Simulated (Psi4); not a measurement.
**C2H3IO (acetyl iodide): B3LYP/def2-SVP (core potential)**

What is the vertical ionisation energy of C2H3IO (acetyl iodide) at B3LYP/def2-SVP (core potential)? Input form: a Python script.

The results are computed with Psi4 1.11.

3 further runs of the same task are left out: 3 that didn't finish.

### 1 The system as given

The species is C2H3IO (7 atoms), meant as a singlet with charge 0. SMILES: `CC(=O)I`. The shape is that of a PBE0-D4/def2-TZVP optimisation.

Bond lengths: C1–C2 1.492 Å, C2–O3 1.175 Å, C2–I4 2.199 Å, C1–H5 1.090 Å, C1–H6 1.091 Å, C1–H7 1.091 Å. Angles: C1–C2–O3 128.0°, C1–C2–I4 111.9°, O3–C2–I4 120.1°, C2–C1–H5 109.4°, C2–C1–H6 109.1°, C2–C1–H7 109.2°, H5–C1–H6 110.8°, H5–C1–H7 110.9°, H6–C1–H7 107.4°.

### 2 Energy and forces at B3LYP/def2-SVP (core potential)

c2h3io.xyz

```xyz
7
C2H3IO
C      0.277370     0.648510     0.166290
C     -0.028820    -0.802950     0.010000
O      0.563400    -1.718600     0.448230
I     -1.828630    -1.133420    -1.209190
H      1.171460     0.766400     0.779250
H      0.422220     1.091970    -0.820090
H     -0.576990     1.148110     0.625510
```

job.py

```python
import psi4

psi4.set_memory(2200000000)
psi4.set_num_threads(1)
psi4.core.set_output_file('run.log', False)

with open('c2h3io.xyz') as f:
    atoms = ''.join(f.readlines()[2:])
geom = psi4.geometry('0 1\n' + atoms + 'symmetry c1\nno_reorient\nno_com')

psi4.set_options({
    'puream': True,
    'e_convergence': 1e-09,
    'd_convergence': 1e-08,
    'scf_type': 'pk',
    'dft_radial_points': 99,
    'dft_spherical_points': 590,
})

e, wfn = psi4.gradient('b3lyp/def2-SVP', molecule=geom, return_wfn=True)
psi4.oeprop(wfn, 'MULLIKEN_CHARGES', 'LOWDIN_CHARGES', 'DIPOLE')
print('gradient / Eh bohr^-1')
print(e.np.round(6))
print(f'energy = {wfn.energy():.10f} Eh')
```

Started as:

```console
$ python job.py
```

run.log, shortened:

```text
[...]
    !!!  WARNING: ECP capability is in beta. Please check occupations closely.  !!!
[...]
  Running in c1 symmetry.
[...]
  Nuclear repulsion =  172.521789795814840
[...]
  Multiplicity = 1
[...]
  Nalpha       = 24
  Nbeta        = 24
[...]
    Number of basis functions: 83
[...]
   @RKS iter   1:  -450.65488671625502   -2.89787e+00   8.59125e-03 ADIIS/DIIS
[...]
   @RKS iter  12:  -450.92391988175831   -1.36424e-12   3.42893e-09 DIIS
[...]
    Orbital Energies [Eh]
    ---------------------
    Doubly Occupied:
       1A    -19.182624     2A    -10.332581     3A    -10.228275
       4A     -6.836795     5A     -4.862483     6A     -4.850323
       7A     -4.848992     8A     -1.910679     9A     -1.906998
      10A     -1.905942    11A     -1.895548    12A     -1.895520
      13A     -1.098358    14A     -0.785799    15A     -0.699088
      16A     -0.552804    17A     -0.490897    18A     -0.484481
      19A     -0.481266    20A     -0.414976    21A     -0.410060
      22A     -0.285292    23A     -0.268638    24A     -0.261566
[...]
  @RKS Final Energy:  -450.92391988175831
   => Energetics <=
    Nuclear Repulsion Energy =            172.5217897958148399
    One-Electron Energy =               -1068.4616999681738889
    Two-Electron Energy =                 479.7024966340067635
    DFT Exchange-Correlation Energy =     -34.6865063434060090
    Empirical Dispersion Energy =           0.0000000000000000
    VV10 Nonlocal Energy =                  0.0000000000000000
    Total Energy =                       -450.9239198817583087
[...]
  -Total Gradient:
     Atom            X                  Y                   Z
    ------   -----------------  -----------------  -----------------
       1       -0.000311973284    -0.000825571116    -0.000190368024
       2        0.000065010550    -0.003649630904     0.000164984565
       3       -0.007077094324     0.009681249789    -0.005198651407
       4        0.009364629045     0.002250044494     0.006334839698
       5       -0.005140114121    -0.000773158454    -0.003511741752
       6       -0.001187067768    -0.003191785931     0.005175384247
       7        0.004285792927    -0.003496082613    -0.002774855218
[...]
 Multipole Moments:
 ------------------------------------------------------------------------------------
     Multipole            Electronic (a.u.)      Nuclear  (a.u.)        Total (a.u.)
 ------------------------------------------------------------------------------------
 L = 1.  Multiply by 2.5417464519 to convert [e a0] to [Debye]
 Dipole X            :         73.3958171          -73.1334593            0.2623578
 Dipole Y            :         76.6113482          -75.5974732            1.0138750
 Dipole Z            :         47.3878406          -47.2459877            0.1418528
 Magnitude           :                                                    1.0568332
[...]
  Mulliken Charges: (a.u.)
   Center  Symbol    Alpha    Beta     Spin     Total
       1     C     2.96479  2.96479  0.00000  0.07042
       2     C     3.03315  3.03315  0.00000 -0.06629
       3     O     4.05083  4.05083  0.00000 -0.10166
       4     I    12.53972 12.53972  0.00000 -0.07944
       5     H     0.47571  0.47571  0.00000  0.04858
       6     H     0.46785  0.46785  0.00000  0.06429
       7     H     0.46795  0.46795  0.00000  0.06410
   Total alpha = 24.00000, Total beta = 24.00000, Total charge = -0.00000
  Lowdin Charges: (a.u.)
[...]
```

On the terminal:

```text
gradient / Eh bohr^-1
[[-3.120e-04 -8.260e-04 -1.900e-04]
 [ 6.500e-05 -3.650e-03  1.650e-04]
 [-7.077e-03  9.681e-03 -5.199e-03]
 [ 9.365e-03  2.250e-03  6.335e-03]
 [-5.140e-03 -7.730e-04 -3.512e-03]
 [-1.187e-03 -3.192e-03  5.175e-03]
 [ 4.286e-03 -3.496e-03 -2.775e-03]]
energy = -450.9239198818 Eh
```

It took 26 s on 1 thread of Intel Xeon Platinum 8259CL at 2.50GHz (Skylake/Cascade Lake), shared host; peak memory 1.1 GiB.

### 3 The doublet cation at the same level

c2h3io.xyz is that of step 2.

job.py

```python
import psi4

psi4.set_memory(2200000000)
psi4.set_num_threads(1)
psi4.set_output_file('psi4.out', False)

with open('c2h3io.xyz') as f:
    atoms = ''.join(f.readlines()[2:])
molecule = psi4.geometry('1 2\n' + atoms + 'symmetry c1')

options = {'basis': 'def2-SVP', 'reference': 'uks', 'puream': True, 'e_convergence': 1e-09, 'd_convergence': 1e-08, 'scf_type': 'pk', 'dft_radial_points': 99, 'dft_spherical_points': 590, 'maxiter': 100}
psi4.set_options(options)

energy_value, wavefunction = psi4.gradient("b3lyp", return_wfn=True)
psi4.oeprop(wavefunction, "DIPOLE", "MAYER_INDICES", "WIBERG_LOWDIN_INDICES")
print('gradient / Eh bohr^-1')
print(energy_value.np.round(6))
print(f'energy = {wavefunction.energy():.10f} Eh')
```

Started as:

```console
$ python job.py
```

psi4.out, shortened:

```text
[...]
    !!!  WARNING: ECP capability is in beta. Please check occupations closely.  !!!
[...]
  Running in c1 symmetry.
[...]
  Nuclear repulsion =  172.521789795814897
[...]
  Multiplicity = 2
[...]
  Nalpha       = 24
  Nbeta        = 23
[...]
    Number of basis functions: 83
[...]
   @UKS iter   1:  -450.38360756706368   -2.61836e+00   7.45352e-03 ADIIS/DIIS
[...]
   @UKS iter  21:  -450.56534489614728   -2.50111e-12   4.04538e-09 DIIS
[...]
   @S^2 Observed:                7.543660974E-01
[...]
  @UKS Final Energy:  -450.56534489614728
   => Energetics <=
    Nuclear Repulsion Energy =            172.5217897958148967
    One-Electron Energy =               -1056.2744985184262987
    Two-Electron Energy =                 467.6106198618399503
    DFT Exchange-Correlation Energy =     -34.4232560353758856
    Empirical Dispersion Energy =           0.0000000000000000
    VV10 Nonlocal Energy =                  0.0000000000000000
    Total Energy =                       -450.5653448961472805
[...]
  -Total Gradient:
     Atom            X                  Y                   Z
    ------   -----------------  -----------------  -----------------
       1        0.003834661821     0.004407772196     0.002481779599
       2       -0.039695295810    -0.020017713932    -0.026443159818
       3        0.019209072635     0.007623329734     0.012864604466
       4        0.018663989336     0.014371103570     0.012252454410
       5       -0.005384326546    -0.000375207759    -0.003708298695
       6       -0.002826489982    -0.002751569701     0.007810712271
       7        0.006197258300    -0.003262705478    -0.005258716008
[...]
 Multipole Moments:
 ------------------------------------------------------------------------------------
     Multipole            Electronic (a.u.)      Nuclear  (a.u.)        Total (a.u.)
 ------------------------------------------------------------------------------------
 L = 1.  Multiply by 2.5417464519 to convert [e a0] to [Debye]
 Dipole X            :        -43.2645473           43.7940681            0.5295208
 Dipole Y            :        -14.0443178           15.2296697            1.1853519
 Dipole Z            :        -29.0791820           29.3973936            0.3182116
 Magnitude           :                                                    1.3366788
[...]
```

Standard output:

```text
gradient / Eh bohr^-1
[[ 0.003835  0.004408  0.002482]
 [-0.039695 -0.020018 -0.026443]
 [ 0.019209  0.007623  0.012865]
 [ 0.018664  0.014371  0.012252]
 [-0.005384 -0.000375 -0.003708]
 [-0.002826 -0.002752  0.007811]
 [ 0.006197 -0.003263 -0.005259]]
energy = -450.5653448961 Eh
```

Run time: 55 s. Hardware: 1 thread of Intel Xeon Platinum 8259CL at 2.50GHz (Skylake/Cascade Lake), shared host; peak memory 1.1 GiB.

### 4 Summary of results

Level: B3LYP/def2-SVP (core potential).

| quantity | value |
| --- | --- |
| singlet C2H3IO: total energy | -450.92392 Eh |
| singlet C2H3IO: dipole moment | 2.69 D |
| singlet C2H3IO: HOMO energy | -7.12 eV |
| singlet C2H3IO: LUMO energy | -1.30 eV |
| singlet C2H3IO: HOMO–LUMO gap | 5.82 eV |
| singlet C2H3IO: largest force on an atom | 0.672 eV/Å |
| doublet cation: total energy | -450.56534 Eh |
| doublet cation: HOMO energy (highest over α and β) | -14.01 eV |
| doublet cation: LUMO energy (lowest over α and β) | -12.35 eV |
| doublet cation: ⟨S²⟩ | 0.754 |
| doublet cation: largest force on an atom | 2.660 eV/Å |
| vertical ionisation energy (to the doublet cation) | 9.757 eV |

Removing an electron at fixed nuclei costs 9.76 eV (225 kcal/mol). The largest force (singlet C2H3IO) is 0.67 eV/Å: the shape isn't a stationary point for this species at this level. The negative HOMO energy of the first species, 7.12 eV, lies 2.64 eV below that difference. Mulliken charges (singlet C2H3IO) run from -0.10 on O3 to +0.07 on C1.
